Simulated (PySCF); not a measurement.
# [La(H2O)2]3+: other spin states and a change of surroundings

Method: PBE0, La lcecp-1-SVP with ECP46, O def2-SVP, H def2-SVP; scalar-relativistic core potentials, no spin–orbit coupling; program: PySCF 2.14.0.

## (1) Starting geometry

7 atoms, charge 3, spin multiplicity 1.

Bond lengths: La1–O2 2.364 Å, La1–O5 2.366 Å, O2–H3 0.990 Å, O2–H4 0.991 Å, O5–H6 0.990 Å, O5–H7 0.991 Å. Angles: O2–La1–O5 110.1°, La1–O2–H3 129.2°, La1–O2–H4 128.2°, H3–O2–H4 102.6°, La1–O5–H6 129.2°, La1–O5–H7 128.1°, H6–O5–H7 102.6°.

Geometry (Å):

```xyz
7
H4LaO2
La   -1.1347   -0.3012   -0.0108
O     0.1728   -0.0247    1.9391
H     1.0931    0.3289    2.0306
H    -0.0756   -0.2272    2.8773
O     0.1863    0.0795   -1.9359
H     1.0412   -0.3439   -2.2023
H    -0.0022    0.6844   -2.6979
```

Formal oxidation states: La +3. The 4f shell is empty and lies in the core potential. An earlier session relaxed this geometry at PBE0, La lcecp-1-SVP with ECP46, O def2-SVP, H def2-SVP (singlet, point group C1).

Its energy there is -183.010775 Eh.

## (2) Multiplicity 3 at the relaxed geometry

Contents of run.py (the lines that set the calculation):

```python
mol = gto.M(atom='''
La    -1.13466    -0.30117    -0.01080
O      0.17283    -0.02474     1.93906
H      1.09306     0.32891     2.03060
H     -0.07557    -0.22716     2.87727
O      0.18634     0.07953    -1.93590
H      1.04118    -0.34388    -2.20229
H     -0.00225     0.68442    -2.69794''',
    basis={'La': 'lcecp-1-SVP', 'O': 'def2-SVP', 'H': 'def2-SVP'},
    ecp={'La': 'lcecp-1-SVP'},
    charge=3, spin=2)
mf = dft.UKS(mol, xc='PBE0')
mf.grids.atom_grid = (50, 194)  # f atoms: unpruned, at least (60, 302)
mf = mf.density_fit()  # fitting sets: La AutoAux, O def2-universal-JKFIT, H def2-universal-JKFIT
mf.conv_tol = 1e-08; mf.max_cycle = 55
mf.kernel(dm0)  # dm0: free metal ions and neutral atoms
```

Command:

```sh
$ OMP_NUM_THREADS=2 python run.py
```

**Question.** How long does this run take on 2 threads of AMD EPYC 9R45 (Zen 5), shared host?

About 2.2 s.
